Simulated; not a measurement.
# TaO3: one candidate structure, part 2 of 3

Where does TaO3 go from the start given, TiAl3 (D0_22) type (I4/mmm, No. 139)?

DFT r2SCAN, scalar-relativistic, plane waves, PAW.

**3. A loose first relaxation**

input.yaml

```yaml
crystal:
  lattice:
    - [-1.9105251856, 1.9105251856, 4.2676666483]
    - [1.9105251856, -1.9105251856, 4.2676666483]
    - [1.9105251856, 1.9105251856, -4.2676666483]
  atoms:
    - { symbol: Ta, position: [0.0, 0.0, 0.0], spin: 1.29 }
    - { symbol: O, position: [0.5, 0.5, 0.0], spin: -0.66 }
    - { symbol: O, position: [0.25, 0.75, 0.5], spin: -1.18 }
    - { symbol: O, position: [0.75, 0.25, 0.5], spin: -1.18 }
basis:
  ecutwfc: 500
kpoints:
  mp_grid: { grid: [6, 6, 6] }
hamiltonian:
  xc: r2scan
scf:
  occupations: { method: gaussian, width: 0.1 }
  lower_state_search: "off"
output:
  forces: true
  stress: true
  eigenvalues: true
  populations: true
magnetization:
  spin_polarized: true
relax:
  adjacent_minimum: "off"
  f_tol: 0.04
  max_steps: 70
  cell: { stress_tol: 0.4 }
```

The run is started by

```sh
$ dft run input.yaml --threads 1 --pin off --max-ram 3072MiB --backend cpu --events-out ev --progress --plain --runs-dir out
```

What it wrote:

```text
Warning: RAYON_NUM_THREADS=1 ignored (pool sized by the plan → 1); use --threads N
Engine: dft, x86_64-unknown-linux-gnu
Pseudopotentials: kind: paw
Pseudopotential: Ta, paw, valence charge 13, recommended cutoff 500 eV (meta_gga), Ta.paw
Pseudopotential: O, paw, valence charge 6, recommended cutoff 500 eV (meta_gga), O.paw
Functional definition: r2SCAN
  parameter k0 = 0.174
  parameter k1 = 0.065
  parameter a1 = 4.9479
  exchange = r2scan_x(k0 = k0, k1 = k1, a1 = a1)
  correlation = r2scan_c
Crystal: 4 atoms, lattice volume = 62.310 Å³
Basis set: ecut = 500 eV, 1555 PW (Γ), exchange–correlation on 160×160×160 points (64 copies of the dense FFT grid, shifted against one another)
Bands: 22, of which v1, the nominal top of the filled ones, is band 16 counted from 1 (15 counted from 0)
Symmetry: 16 space group operations
Space group: I4/mmm (ITA 139), of the structure as read, at distance tolerance 4.0e-5 Å
Magnetic group: BNS 139.531 (UNI 1191), of the structure as read, at distance tolerance 4.0e-5 Å
k-points: 30 of 216
Non-local potential: Ta, projectors of the file, l = 0: 3, l = 1: 2, l = 2: 2, l = 3: 1
Non-local potential: O, projectors of the file, l = 0: 2, l = 1: 2, l = 2: 1
PAW form: soft (Blöchl's): semilocal exchange-correlation on the pseudo side does not see the compensation charge
PAW frozen core: Ta, regenerated for the run's functional (the file was generated under x = pbe(κ = 0.804, μ = 0.2195149727645171), c = pbe(β = 0.06672455060314922))
PAW frozen core: O, regenerated for the run's functional (the file was generated under x = pbe(κ = 0.804, μ = 0.2195149727645171), c = pbe(β = 0.06672455060314922))
PAW one-centre angular grid: Ta, 590 points (default); XC on 160 Gauss nodes
PAW one-centre angular grid: O, 302 points (default); XC on 160 Gauss nodes
Initial density: superposition of atomic densities (chi_scale 0.1, normalization cell, long waves kept (reshape's long-wave potential 0.02 eV rms))
Starting moments: Σ|m| = 4.31 μB on 4 of 4 sites
Initial wavefunctions: pseudopotential atomic-orbital guess
Functional: x = r2scan, c = r2scan; τ floored in thin density (d = 2e-4 eV/Å³)
SCF iter   1: F=-11634.970837 eV  HF=-11639.452962 eV  |F-HF|=4.48e0  |Δ(HF+E_count)|=         —  Δρ=5.56e-2 (↑5.56e-2 ↓4.46e-2)  dr2=5.70e0  dr2_τ=1.06e-1  dr2_m=2.93e-1  M=-1.156 μB ∫|m|=4.516 μB  β_m=0.30  ethr=3.10e-3  ⟨swp⟩=5.6  Hψ=5605  notcnv=0
preconditioner: auto → Kerker (q_TF=auto, 2.429 Å⁻¹)  [metal: Δε(μ)=0.040 eV  Ē_g=8.063 eV  σ=0.100 eV  W_gap=0.22  n_scr=14 (ndim 8)  ℏωp=22.6 eV  f_vac=0.000  D(μ)=3.08/eV (n_scr^D=32)]
spin=Collinear: Kerker preconditioning applied to the charge; magnetization (m = ρ↑ − ρ↓) channel mixes plain (no charge-response kernel on spin).
SCF iter   2: F=-11638.693671 eV  HF=-11639.283462 eV  |F-HF|=5.90e-1  |Δ(HF+E_count)|=   1.70e-1  Δρ=2.94e-2 (↑2.94e-2 ↓2.35e-2)  dr2=1.30e0  dr2_τ=1.18e-1  dr2_m=2.29e-1  M=-1.014 μB ∫|m|=3.346 μB  β_m=0.30  ethr=3.10e-3  ⟨swp⟩=2.5  Hψ=2905  notcnv=0  defer=56  κ⁻¹=1.0e0(r=1)
SCF iter   3: F=-11639.477070 eV  HF=-11639.299978 eV  |F-HF|=1.77e-1  |Δ(HF+E_count)|=   1.65e-2  Δρ=1.95e-2 (↑1.29e-2 ↓1.95e-2)  dr2=2.22e-1  dr2_τ=2.10e-2  dr2_m=7.66e-2  M=-1.029 μB ∫|m|=3.727 μB  β_m=0.30  ethr=3.10e-3  ⟨swp⟩=2.0  Hψ=1910  notcnv=0  defer=59  κ⁻¹=1.4e-2(r=2)
SCF iter   4: F=-11639.481121 eV  HF=-11639.423440 eV  |F-HF|=5.77e-2  |Δ(HF+E_count)|=   1.23e-1  Δρ=1.35e-2 (↑1.01e-2 ↓1.35e-2)  dr2=1.55e-1  dr2_τ=4.28e-3  dr2_m=4.45e-2  M=-1.012 μB ∫|m|=3.757 μB  β_m=1.00  ethr=7.17e-4  ⟨swp⟩=1.9  Hψ=1774  notcnv=0  defer=59  κ⁻¹=2.3e-3(r=3)
SCF iter   5: F=-11639.554780 eV  HF=-11639.540155 eV  |F-HF|=1.46e-2  |Δ(HF+E_count)|=   1.17e-1  Δρ=9.38e-3 (↑9.38e-3 ↓4.46e-3)  dr2=2.46e-2  dr2_τ=2.83e-3  dr2_m=2.39e-2  M=-1.009 μB ∫|m|=4.077 μB  β_m=1.00  ethr=4.99e-4  ⟨swp⟩=2.0  Hψ=2702  notcnv=0  defer=59  κ⁻¹=2.5e-5(r=4)
SCF iter   6: F=-11639.503118 eV  HF=-11639.568331 eV  |F-HF|=6.52e-2  |Δ(HF+E_count)|=   2.82e-2  Δρ=1.24e-2 (↑1.24e-2 ↓2.60e-3)  dr2=1.27e-1  dr2_τ=2.47e-3  dr2_m=2.01e-2  M=-1.004 μB ∫|m|=4.374 μB  β_m=1.00  ethr=7.92e-5  ⟨swp⟩=2.8  Hψ=2932  notcnv=0  defer=58  κ⁻¹=1.8e-5(r=5)
SCF iter   7: F=-11639.094353 eV  HF=-11639.623892 eV  |F-HF|=5.30e-1  |Δ(HF+E_count)|=   5.56e-2  Δρ=2.23e-2 (↑2.23e-2 ↓6.34e-3)  dr2=6.93e-1  dr2_τ=7.08e-3  dr2_m=3.89e-2  M=-1.001 μB ∫|m|=4.780 μB  β_m=1.00  ethr=7.92e-5  ⟨swp⟩=2.4  Hψ=2383  notcnv=0  defer=58  κ⁻¹=5.0e-6(r=6)
SCF iter   8: F=-11639.069498 eV  HF=-11639.626155 eV  |F-HF|=5.57e-1  |Δ(HF+E_count)|=   2.26e-3  Δρ=2.00e-2 (↑2.00e-2 ↓9.55e-3)  dr2=7.26e-1  dr2_τ=2.35e-3  dr2_m=1.71e-2  M=-1.000 μB ∫|m|=4.969 μB  β_m=1.00  ethr=7.92e-5  ⟨swp⟩=2.0  Hψ=2416  notcnv=0  defer=59  κ⁻¹=4.9e-6(r=7)
SCF iter   9: F=-11639.306398 eV  HF=-11639.600041 eV  |F-HF|=2.94e-1  |Δ(HF+E_count)|=   2.61e-2  Δρ=1.28e-2 (↑1.28e-2 ↓9.25e-3)  dr2=3.96e-1  dr2_τ=1.21e-3  dr2_m=2.91e-3  M=-1.000 μB ∫|m|=4.969 μB  β_m=0.30  ethr=7.92e-5  ⟨swp⟩=2.1  Hψ=2620  notcnv=0  defer=59  κ⁻¹=3.7e-7(r=8)
SCF iter  10: F=-11639.365984 eV  HF=-11639.607585 eV  |F-HF|=2.42e-1  |Δ(HF+E_count)|=   7.54e-3  Δρ=1.09e-2 (↑1.09e-2 ↓8.10e-3)  dr2=3.10e-1  dr2_τ=6.48e-4  dr2_m=1.97e-3  M=-1.000 μB ∫|m|=4.968 μB  β_m=1.20  ethr=7.92e-5  ⟨swp⟩=1.6  Hψ=1680  notcnv=0  defer=59
Mixer restart at iter 10: flushing history
spin-set hold released at iteration 10 (site moments contracting): the magnetisation degrees of freedom join the quasi-Newton model from the next iteration; the mixer history was flushed
SCF iter  11: F=-11639.593387 eV  HF=-11639.582714 eV  |F-HF|=1.07e-2  |Δ(HF+E_count)|=   2.49e-2  Δρ=5.77e-3 (↑4.92e-3 ↓5.77e-3)  dr2=1.67e-2  dr2_τ=4.12e-3  dr2_m=7.16e-3  M=-1.000 μB ∫|m|=4.779 μB  β_m=1.20  ethr=7.92e-5  ⟨swp⟩=2.0  Hψ=2569  notcnv=0  defer=59  κ⁻¹=1.0e0(r=1)
SCF iter  12: F=-11639.587318 eV  HF=-11639.600445 eV  |F-HF|=1.31e-2  |Δ(HF+E_count)|=   1.77e-2  Δρ=5.11e-3 (↑5.11e-3 ↓2.57e-3)  dr2=2.11e-2  dr2_τ=1.18e-3  dr2_m=4.16e-3  M=-1.000 μB ∫|m|=4.607 μB  β_m=1.20  ethr=5.38e-5  ⟨swp⟩=2.1  Hψ=2246  notcnv=0  defer=59  κ⁻¹=3.0e-2(r=2)
SCF iter  13: F=-11639.601961 eV  HF=-11639.601898 eV  |F-HF|=6.24e-5  |Δ(HF+E_count)|=   1.45e-3  Δρ=7.47e-4 (↑7.47e-4 ↓6.92e-4)  dr2=7.60e-4  dr2_τ=1.10e-5  dr2_m=2.09e-5  M=-1.000 μB ∫|m|=4.589 μB  β_m=1.20  ethr=5.38e-5  ⟨swp⟩=2.2  Hψ=2213  notcnv=0  defer=59  κ⁻¹=3.6e-3(r=3)
SCF iter  14: F=-11639.602080 eV  HF=-11639.602026 eV  |F-HF|=5.39e-5  |Δ(HF+E_count)|=   1.27e-4  Δρ=5.08e-4 (↑5.08e-4 ↓3.46e-4)  dr2=3.66e-4  dr2_τ=6.63e-6  dr2_m=1.41e-5  M=-1.000 μB ∫|m|=4.579 μB  β_m=1.20  ethr=2.45e-6  ⟨swp⟩=1.8  Hψ=1964  notcnv=0  defer=59  κ⁻¹=2.8e-4(r=4)
SCF iter  15: F=-11639.602229 eV  HF=-11639.602186 eV  |F-HF|=4.35e-5  |Δ(HF+E_count)|=   1.60e-4  Δρ=2.23e-4 (↑2.23e-4 ↓1.50e-4)  dr2=8.22e-5  dr2_τ=1.42e-6  dr2_m=3.34e-6  M=-1.000 μB ∫|m|=4.565 μB  β_m=1.20  ethr=1.18e-6  ⟨swp⟩=2.4  Hψ=2150  notcnv=0  defer=59  κ⁻¹=6.5e-5(r=5)
SCF iter  16: F=-11639.602260 eV  HF=-11639.602222 eV  |F-HF|=3.80e-5  |Δ(HF+E_count)|=   3.60e-5  Δρ=1.33e-4 (↑1.27e-4 ↓1.33e-4)  dr2=4.01e-5  dr2_τ=4.85e-7  dr2_m=2.96e-7  M=-1.000 μB ∫|m|=4.564 μB  β_m=1.20  ethr=2.65e-7  ⟨swp⟩=1.2  Hψ=1288  notcnv=0  defer=59  κ⁻¹=3.5e-5(r=6)
SCF iter  17: F=-11639.602259 eV  HF=-11639.602268 eV  |F-HF|=8.42e-6  |Δ(HF+E_count)|=   4.56e-5  Δρ=1.70e-4 (↑1.70e-4 ↓8.12e-5)  dr2=2.94e-5  dr2_τ=6.59e-7  dr2_m=3.16e-6  M=-1.000 μB ∫|m|=4.560 μB  β_m=1.20  ethr=1.29e-7  ⟨swp⟩=2.0  Hψ=1941  notcnv=0  defer=59  κ⁻¹=4.4e-6(r=7)
SCF iter  18: F=-11639.602269 eV  HF=-11639.602272 eV  |F-HF|=2.19e-6  |Δ(HF+E_count)|=   4.02e-6  Δρ=1.03e-4 (↑1.03e-4 ↓7.00e-5)  dr2=1.34e-5  dr2_τ=2.32e-7  dr2_m=9.96e-7  M=-1.000 μB ∫|m|=4.559 μB  β_m=1.20  ethr=9.49e-8  ⟨swp⟩=1.4  Hψ=1435  notcnv=0  defer=59  κ⁻¹=2.3e-6(r=8)
SCF iter  19: F=-11639.602272 eV  HF=-11639.602274 eV  |F-HF|=2.11e-6  |Δ(HF+E_count)|=   2.13e-6  Δρ=4.64e-5 (↑4.64e-5 ↓3.10e-5)  dr2=4.52e-6  dr2_τ=5.67e-8  dr2_m=1.67e-7  M=-1.000 μB ∫|m|=4.557 μB  β_m=1.20  ethr=4.33e-8  ⟨swp⟩=2.0  Hψ=1739  notcnv=0  defer=59  κ⁻¹=7.4e-6(r=8)
SCF iter  20: F=-11639.602273 eV  HF=-11639.602273 eV  |F-HF|=9.06e-8  |Δ(HF+E_count)|=   6.04e-7  Δρ=2.88e-5 (↑2.88e-5 ↓1.76e-5)  dr2=1.50e-6  dr2_τ=2.94e-8  dr2_m=8.25e-8  M=-1.000 μB ∫|m|=4.556 μB  β_m=1.20  ethr=1.46e-8  ⟨swp⟩=1.0  Hψ=1263  notcnv=0  defer=59  κ⁻¹=6.0e-6(r=8)
SCF iter  21: F=-11639.602274 eV  HF=-11639.602274 eV  |F-HF|=4.11e-7  |Δ(HF+E_count)|=   5.65e-7  Δρ=1.83e-5 (↑1.83e-5 ↓1.34e-5)  dr2=1.86e-7  dr2_τ=6.99e-9  dr2_m=1.89e-8  M=-1.000 μB ∫|m|=4.557 μB  β_m=1.20  ethr=4.85e-9  ⟨swp⟩=2.3  Hψ=1737  notcnv=0  defer=59  κ⁻¹=1.3e-4(r=8)
SCF iter  22: F=-11639.602274 eV  HF=-11639.602274 eV  |F-HF|=2.24e-7  |Δ(HF+E_count)|=   2.55e-7  Δρ=1.43e-5 (↑1.43e-5 ↓1.03e-5)  dr2=1.25e-7  dr2_τ=3.64e-9  dr2_m=6.33e-9  M=-1.000 μB ∫|m|=4.557 μB  β_m=1.20  ethr=3.23e-10  ⟨swp⟩=9.0  Hψ=4663  notcnv=0  κ⁻¹=5.5e-5(r=8)
SCF iter  23: F=-11639.602274 eV  HF=-11639.602274 eV  |F-HF|=2.58e-8  |Δ(HF+E_count)|=   2.49e-7  Δρ=5.43e-6 (↑5.43e-6 ↓3.86e-6)  dr2=2.24e-8  dr2_τ=5.88e-10  dr2_m=1.27e-9  M=-1.000 μB ∫|m|=4.557 μB  ethr=3.23e-10  ⟨swp⟩=4.8  Hψ=4803  notcnv=0
SCF 1 converged in 23 iterations: F = -11639.602274 eV  dr2 = 2.24e-8
relax step   1: F+E_penalty+E_count = -11639.60227419 eV  Δ(F+E_penalty+E_count) = +0.000e0 eV  max|allowed force component| = 3.903e-18 eV/Å  Δτ_max = 0.0000 Å  P = -43.473 GPa  Ω = 62.310 Å³  (23 SCF iters, dr2 threshold 1.00e-7 eV, accepted)
[... from here on, the SCF cycles and remarks between the steps are left out ...]
relax step   2: F+E_penalty+E_count = -11642.01136815 eV  Δ(F+E_penalty+E_count) = -2.409e0 eV  max|allowed force component| = 9.107e-18 eV/Å  Δτ_max = 0.0000 Å  P = -50.587 GPa  Ω = 54.184 Å³  energy of the carried Pulay correction = +3.065e-3 eV  (13 SCF iters, dr2 threshold 4.00e-7 eV, accepted)
relax step   3: F+E_penalty+E_count = -11644.40532218 eV  Δ(F+E_penalty+E_count) = -2.394e0 eV  max|allowed force component| = 9.541e-18 eV/Å  Δτ_max = 0.0000 Å  P = -52.225 GPa  Ω = 46.887 Å³  energy of the carried Pulay correction = +6.208e-3 eV  (13 SCF iters, dr2 threshold 4.00e-7 eV, accepted)
relax step   4: F+E_penalty+E_count = -11646.30007990 eV  Δ(F+E_penalty+E_count) = -1.895e0 eV  max|allowed force component| = 1.648e-17 eV/Å  Δτ_max = 0.0000 Å  P = -43.217 GPa  Ω = 40.790 Å³  energy of the carried Pulay correction = +9.175e-3 eV  (11 SCF iters, dr2 threshold 4.00e-7 eV, accepted)
relax step   5: F+E_penalty+E_count = -11647.39289875 eV  Δ(F+E_penalty+E_count) = -1.093e0 eV  max|allowed force component| = 1.214e-17 eV/Å  Δτ_max = 0.0000 Å  P = -23.768 GPa  Ω = 36.145 Å³  energy of the carried Pulay correction = +1.168e-2 eV  (11 SCF iters, dr2 threshold 4.00e-7 eV, accepted)
relax step   6: F+E_penalty+E_count = -11647.82060457 eV  Δ(F+E_penalty+E_count) = -4.277e-1 eV  max|allowed force component| = 6.939e-18 eV/Å  Δτ_max = 0.0000 Å  P = -0.628 GPa  Ω = 33.245 Å³  energy of the carried Pulay correction = +1.335e-2 eV  (12 SCF iters, dr2 threshold 4.00e-7 eV, accepted)
relax step   7: F+E_penalty+E_count = -11648.12740970 eV  Δ(F+E_penalty+E_count) = -3.068e-1 eV  max|allowed force component| = 1.041e-17 eV/Å  Δτ_max = 0.0000 Å  P = +11.115 GPa  Ω = 32.321 Å³  energy of the carried Pulay correction = +1.390e-2 eV  (11 SCF iters, dr2 threshold 4.00e-7 eV, accepted)
relax step   8: F+E_penalty+E_count = -11648.17483069 eV  Δ(F+E_penalty+E_count) = -4.742e-2 eV  max|allowed force component| = 1.041e-17 eV/Å  Δτ_max = 0.0000 Å  P = +11.432 GPa  Ω = 32.507 Å³  energy of the carried Pulay correction = +1.377e-2 eV  (9 SCF iters, dr2 threshold 4.00e-7 eV, accepted)
relax step   9: F+E_penalty+E_count = -11648.26004395 eV  Δ(F+E_penalty+E_count) = -8.521e-2 eV  max|allowed force component| = 3.990e-17 eV/Å  Δτ_max = 0.0000 Å  P = -0.167 GPa  Ω = 33.483 Å³  energy of the carried Pulay correction = +1.319e-2 eV  (8 SCF iters, dr2 threshold 4.00e-7 eV, accepted)
relax step  10: F+E_penalty+E_count = -11648.24343224 eV  Δ(F+E_penalty+E_count) = +1.661e-2 eV  max|allowed force component| = 3.469e-17 eV/Å  Δτ_max = 0.0000 Å  P = -0.056 GPa  Ω = 33.483 Å³  stress off target by 1.77e-1 GPa  SCF on the basis re-selected at this cell (its energy is not comparable with the rows above)  (7 SCF iters)
basis re-selected at this cell: Δ(F+E_penalty+E_count) = +1.661e-2 eV, ΔP = +0.110 GPa vs the last step (what re-selecting the basis moved, of the pressure what is left beyond the Pulay correction that the steps carried, after the strain that the cell walked since its last selection, with what the two solves' SCF thresholds leave and, on support functions, any second-order correction that the steps lacked; it is no measure of the basis error at this ecutwfc). The dense FFT grid was sized anew with the basis: this SCF ran on 30×30×30 points, the steps before it on 40×40×40, so part of this shift can come from that change (see relax.cell in the input reference). This SCF's stress stands 1.77e-1 GPa from its target on what of the cell is left free (relax.cell.stress_tol is 4.00e-1 GPa) and its largest allowed force component is 3.47e-17 eV/Å (relax.f_tol is 4.00e-2 eV/Å): within both
SCF converged after 7 iterations
Stability not checked: this state was not tested for a lower state beside it, because the mixer in use, unlike msr1, does not test its closes by its own steps (another_mixer; see scf.mixing.algorithm and scf.lower_state_search)
Magnetization: -1.0000 μB (15.0000 up, 16.0000 down)
Absolute magnetization: 1.1561 μB (∫|ρ↑−ρ↓|, with the PAW one-centre terms)
Spin contamination: 0.0101 ħ² per cell (⟨S²⟩ above its minimum at these occupations)
Per-site moments (μB) at R_I (Å): [(0.03323293321028848, 0.9223160661308609), (-0.7742806600279982, 0.9223160661308609), (-0.1287416638844697, 0.9223160661308609), (-0.12874166388446973, 0.9223160661308609)]
Free energy (F): -11648.243432 eV
Harris-Foulkes:  -11648.243432 eV  (|F-HF|=1.50e-9)
Internal energy: -11648.243148 eV  (E = F + TS)
E sigma→0 (E₀):  -11648.243290 eV
Entropy (-TS):   -0.000284 eV (-0.071 meV/atom)
Fermi energy:    15.807180 eV
--- Per-component energies (eV) ---
  E_band       = -60.703027
  E_kinetic    = 892.299739
  E_local      = -1066.486086  (includes V_loc(G=0)·N_el)
  E_nonlocal   = 155.932335
  E_hartree    = 346.525683
  E_xc         = -424.324512
  E_vxc        = -537.048580  (∫ρ·V_xc dr)
  E_paw        = -8900.797343  (= ΣΔE_a)
  E_vpaw       = -228.681939  (= ΣTr[D̂ρ^β])
  E_aug_tail   = 0.003063  (compensation charges beyond the density's cutoff)
  E_vtau       = 30.227862  (kinetic-family band-sum trace: ∫τ·v_τ [+ j·A + Jᵃ·Aᵃ] dr)
  E_ewald      = -2650.543924
  E_core_change = -0.852103  (= ΣΔE_core)
  E_smearing   = -0.000284  (= −TS)
  E_closure    = 0.000000  (closes the sum)
  Σ components = -11648.243432   (vs F -11648.243432, Δ=0.00e0)
--- Forces (eV/Å), atoms counted from 1 ---
  atom   1  Ta    -0.00000000     0.00000000     0.00000000
  atom   2  O      0.00000000     0.00000000     0.00000000
  atom   3  O      0.00000000    -0.00000000    -0.00000000
  atom   4  O     -0.00000000     0.00000000     0.00000000
  max |Σ_I F_I| component: 1.73e-18 eV/Å
--- Stress (GPa, compression-positive) ---
        0.004031      -0.000000      -0.000000
       -0.000000       0.004031      -0.000000
       -0.000000       0.000000      -0.177181
  P = ⅓ Tr σ = -0.0564 GPa (-0.564 kbar)
--- Band table (eV; the first three rows and the last of 60) ---
  k-point 0 ↑: bands = ["-55.7227", "-21.2815", "-21.2815", "-21.2354", "-6.4584", "-1.7795", "-0.5391", "9.0605", "9.0605", "9.1239", "11.0858", "11.8981", "11.8981", "15.7229", "15.7229", "16.5391", "16.8937", "17.2702", "22.3070", "22.4925", "22.4925", "24.9079"]
  k-point 1 ↑: bands = ["-55.7193", "-21.3480", "-21.3172", "-21.2411", "-5.8804", "-2.2896", "-0.7924", "8.6155", "8.8717", "10.3916", "10.5525", "11.9474", "13.0296", "14.0911", "15.4804", "16.4503", "17.1423", "19.5207", "21.8529", "22.1600", "22.3447", "26.2413"]
  k-point 2 ↑: bands = ["-55.7127", "-21.4644", "-21.3883", "-21.2530", "-4.4971", "-3.1229", "-1.7150", "8.6303", "8.8788", "9.9711", "11.8642", "12.1975", "13.3952", "14.7619", "15.0711", "16.6592", "17.9001", "20.6006", "20.9884", "20.9993", "22.0788", "27.5457"]
  k-point 29 ↓: bands = ["-55.6890", "-21.3930", "-21.2678", "-21.2678", "-4.8752", "-4.2497", "-2.7444", "9.1761", "9.1761", "10.1919", "11.8220", "13.2924", "13.2924", "13.3935", "14.2778", "14.2778", "17.3076", "17.6334", "17.9302", "19.9456", "19.9456", "26.5208"]
--- Relaxed structure (9 steps of the walk, 9 accepted, 1 SCFs on fresh bases) ---
  F+E_penalty+E_count = -11648.24343224 eV   max|allowed force component| = 3.469e-17 eV/Å   (the final SCF, on the basis selected at the relaxed cell)
  cell:  # Å, volume = 33.4829 Å³
    - [-1.6925002680228975, 1.6925002680228975, 2.922171086871091]
    - [1.6925002680228975, -1.6925002680228975, 2.922171086871091]
    - [1.6925002680228975, 1.6925002680228975, -2.922171086871091]
  atoms:
    - { symbol: Ta, position: [-2.5345308150248195e-35, -5.369093015542233e-35, -4.601625938282991e-35] }
    - { symbol: O, position: [0.49999999999999994, 0.49999999999999994, -1.1918627435451393e-34] }
    - { symbol: O, position: [0.24999999999999997, 0.7499999999999999, 0.4999999999999999] }
    - { symbol: O, position: [0.7499999999999999, 0.24999999999999997, 0.4999999999999999] }
--- Löwdin populations: 4 sites ---
  site symbol       q [e]    m [muB]
     0     Ta     11.1711     0.0879
     1      O      6.3993    -0.8351
     2      O      6.6424    -0.1287
     3      O      6.6424    -0.1287
  spilling = 0.004670 (of n_electrons = 31.000000)
```

Run time: 5 min. Hardware: 1 thread of Intel Xeon Platinum 8175M at 2.50GHz (Skylake/Cascade Lake), shared host; peak memory 0.74 GiB.

Step by step:

| step | E - E(step 1) (eV/cell) | largest force component (eV/Å) | pressure (GPa) | volume (Å³) |
| --- | --- | --- | --- | --- |
| 1 | 0.0000 | 0.0000 | -43.47 | 62.31 |
| 2 | -2.4091 | 0.0000 | -50.59 | 54.18 |
| 3 | -4.8030 | 0.0000 | -52.23 | 46.89 |
| 4 | -6.6978 | 0.0000 | -43.22 | 40.79 |
| 5 | -7.7906 | 0.0000 | -23.77 | 36.15 |
| 6 | -8.2183 | 0.0000 | -0.63 | 33.25 |
| 7 | -8.5251 | 0.0000 | 11.12 | 32.32 |
| 8 | -8.5726 | 0.0000 | 11.43 | 32.51 |
| 9 | -8.6578 | 0.0000 | -0.17 | 33.48 |
| 10 | -8.6412 | 0.0000 | -0.06 | 33.48 |

Step 1 is the start. Step 10 repeats the geometry before it on a plane-wave basis chosen anew for that cell, so its energy need not be comparable with the rows above.

Lengths and angles in the start's conventional setting:

|  | before | after | change |
| --- | --- | --- | --- |
| a (Å) | 3.821 | 3.385 | -11.4 % |
| b (Å) | 3.821 | 3.385 | -11.4 % |
| c (Å) | 8.535 | 5.844 | -31.5 % |
| volume (Å³/atom) | 15.58 | 8.37 | -46.3 % |
| shortest distance (Å) | 2.702 | 2.236 | -17.2 % |
| space group (0.01 Å) | I4/mmm | I4/mmm | same |

Forces and stress were held to the start's 16 operations: a distortion of lower symmetry was not tested.

By site:

| atom | moment in the atom's sphere (μB) | Löwdin electrons |
| --- | --- | --- |
| Ta1 | 0.03 | 11.17 |
| O2 | -0.77 | 6.40 |
| O3 | -0.13 | 6.64 |
| O4 | -0.13 | 6.64 |

(Continued in part 3 of 3.)
